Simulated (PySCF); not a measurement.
# From one method to the next for GaSe⁻

What do other methods print for GaSe⁻?

Computed with PySCF 2.14.0. Level: each script names its method and basis.

1 further run of the same task is left out (it didn't finish).

### 1 Where the work starts

GaSe⁻: 2 atoms, charge -1, spin multiplicity 1.

Bond lengths: Ga1–Se2 2.420 Å.

### 2 The run that the others are compared with

Input file input.py:

```python
from pyscf import gto, scf

mol = gto.M(
    atom='Ga 0 0 0; Se 0 0 2.42',
    basis='sbkjc',
    ecp={'Ga': 'sbkjc', 'Se': 'sbkjc'},
    charge=-1,
    spin=0,
    verbose=4,
)
mf = scf.UHF(mol)
mf.kernel()
mf.mulliken_pop()
mf.dip_moment()
print('orbital energies (hartree):', [e[max(0, n-3):n+3].round(4) for e, n in zip(mf.mo_energy, mol.nelec)])
```

On the command line:

```console
$ OMP_NUM_THREADS=1 python input.py
```

Log:

```text
PySCF version 2.14.0

[INPUT] verbose = 4
[INPUT] num. atoms = 2
[INPUT] num. electrons = 28
[INPUT] charge = -1
[INPUT] spin (= nelec alpha-beta = 2S) = 0
[INPUT] symmetry False subgroup None
[INPUT] Mole.unit = angstrom
[INPUT] Symbol           X                Y                Z      unit          X                Y                Z       unit  Magmom
[INPUT]  1 Ga     0.000000000000   0.000000000000   0.000000000000 AA    0.000000000000   0.000000000000   0.000000000000 Bohr   0.0
[INPUT]  2 Se     0.000000000000   0.000000000000   2.420000000000 AA    0.000000000000   0.000000000000   4.573137221447 Bohr   0.0

nuclear repulsion = 27.552201890876
number of shells = 15
number of NR pGTOs = 82
number of NR cGTOs = 39
basis = sbkjc
ecp = {'Ga': 'sbkjc', 'Se': 'sbkjc'}

******** <class 'pyscf.scf.uhf.UHF'> ********
method = UHF
initial guess = minao
damping factor = 0
level_shift factor = 0
DIIS = <class 'pyscf.scf.diis.CDIIS'>
diis_start_cycle = 1
diis_space = 8
diis_damp = 0
SCF conv_tol = 1e-09
SCF conv_tol_grad = None
SCF max_cycles = 50
direct_scf = True
direct_scf_tol = 1e-13
number electrons alpha = 14  beta = 14
Set gradient conv threshold to 3.16228e-05
init E= -256.852687396792

[... the frontier-level lines of each cycle are left out ...]

cycle= 1 E= -227.76788671012  delta_E= 29.1  |g|= 10.8  |ddm|= 15.2
cycle= 2 E= -223.637050475396  delta_E= 4.13  |g|= 9.86  |ddm|= 17.1
cycle= 3 E= -265.251752283571  delta_E= -41.6  |g|= 1.64  |ddm|= 8.58
cycle= 4 E= -262.166824632803  delta_E= 3.08  |g|= 1.81  |ddm|= 3.89
cycle= 5 E= -266.246018958428  delta_E= -4.08  |g|= 0.655  |ddm|= 3.32
cycle= 6 E= -266.378237376977  delta_E= -0.132  |g|= 0.0857  |ddm|= 0.833
cycle= 7 E= -266.382017094732  delta_E= -0.00378  |g|= 0.0151  |ddm|= 0.178
cycle= 8 E= -266.382330908216  delta_E= -0.000314  |g|= 0.00443  |ddm|= 0.0379
cycle= 9 E= -266.38236167724  delta_E= -3.08e-05  |g|= 0.00157  |ddm|= 0.0154
cycle= 10 E= -266.382367171302  delta_E= -5.49e-06  |g|= 0.00056  |ddm|= 0.00558
cycle= 11 E= -266.38236850355  delta_E= -1.33e-06  |g|= 9.84e-05  |ddm|= 0.00453
cycle= 12 E= -266.382368529857  delta_E= -2.63e-08  |g|= 1.28e-05  |ddm|= 0.00066
cycle= 13 E= -266.382368530276  delta_E= -4.19e-10  |g|= 4.36e-06  |ddm|= 5.03e-05
Extra cycle  E= -266.38236853035  delta_E= -7.44e-11  |g|= 3.08e-06  |ddm|= 1.18e-05
converged SCF energy = -266.38236853035  <S^2> = 1.8817286e-09  2S+1 = 1
 ** Mulliken pop       alpha | beta **
pop of  0 Ga 3s        0.75501 | 0.75501
pop of  0 Ga 4s        0.45947 | 0.45947
pop of  0 Ga 5s        0.50582 | 0.50582
pop of  0 Ga 6s        0.22433 | 0.22433
pop of  0 Ga 3px       0.83274 | 0.83274
pop of  0 Ga 3py       0.83274 | 0.83274
pop of  0 Ga 3pz       0.83918 | 0.83918
pop of  0 Ga 4px       0.05914 | 0.05915
pop of  0 Ga 4py       0.05915 | 0.05914
pop of  0 Ga 4pz       0.17050 | 0.17050
pop of  0 Ga 5px       0.03486 | 0.03487
pop of  0 Ga 5py       0.03487 | 0.03486
pop of  0 Ga 5pz       0.21889 | 0.21889
pop of  0 Ga 6px       0.16731 | 0.16731
pop of  0 Ga 6py       0.16731 | 0.16731
pop of  0 Ga 6pz       0.16722 | 0.16722
pop of  0 Ga 3dxy      0.69955 | 0.69955
pop of  0 Ga 3dyz      0.70092 | 0.70092
pop of  0 Ga 3dz^2     0.70084 | 0.70084
pop of  0 Ga 3dxz      0.70092 | 0.70092
pop of  0 Ga 3dx2-y2    0.69955 | 0.69955
pop of  0 Ga 4dxy      0.24586 | 0.24586
pop of  0 Ga 4dyz      0.24447 | 0.24447
pop of  0 Ga 4dz^2     0.24380 | 0.24380
pop of  0 Ga 4dxz      0.24447 | 0.24447
pop of  0 Ga 4dx2-y2    0.24586 | 0.24586
pop of  0 Ga 5dxy      0.05460 | 0.05460
pop of  0 Ga 5dyz      0.05778 | 0.05778
pop of  0 Ga 5dz^2     0.06306 | 0.06306
pop of  0 Ga 5dxz      0.05778 | 0.05778
pop of  0 Ga 5dx2-y2    0.05460 | 0.05460
pop of  1 Se 4s        0.85563 | 0.85563
pop of  1 Se 5s        0.09533 | 0.09533
pop of  1 Se 4px       0.58381 | 0.58379
pop of  1 Se 4py       0.58379 | 0.58381
pop of  1 Se 4pz       0.55652 | 0.55652
pop of  1 Se 5px       0.31898 | 0.31898
pop of  1 Se 5py       0.31898 | 0.31898
pop of  1 Se 5pz       0.14441 | 0.14441
In total            14.00000 | 14.00000
 ** Mulliken atomic charges   ( Nelec_alpha | Nelec_beta ) **
charge of  0Ga =     -0.08509  (    10.54255     10.54255 )
charge of  1Se =     -0.91491  (     3.45745      3.45745 )

WARN: System has nonzero charge -1; the dipole moment is origin-dependent.
Location of origin: [0. 0. 0.]

Dipole moment(X, Y, Z, Debye):  0.00000,  0.00000, -9.66623
orbital energies (hartree): [array([-0.0979, -0.0979, -0.0928,  0.2277,  0.2277,  0.3109]), array([-0.0979, -0.0979, -0.0928,  0.2277,  0.2277,  0.3109])]
```

It took 1.1 s on 1 thread of Intel Xeon Platinum 8259CL at 2.50GHz, shared host; peak memory 0.11 GiB.

In short: E(SCF) = -266.382369 Eh, 13 cycles.

The bond length is a typed value, not an optimised one. The dipole of an ion depends on the origin.

(Part 1 of 3 ends here.)
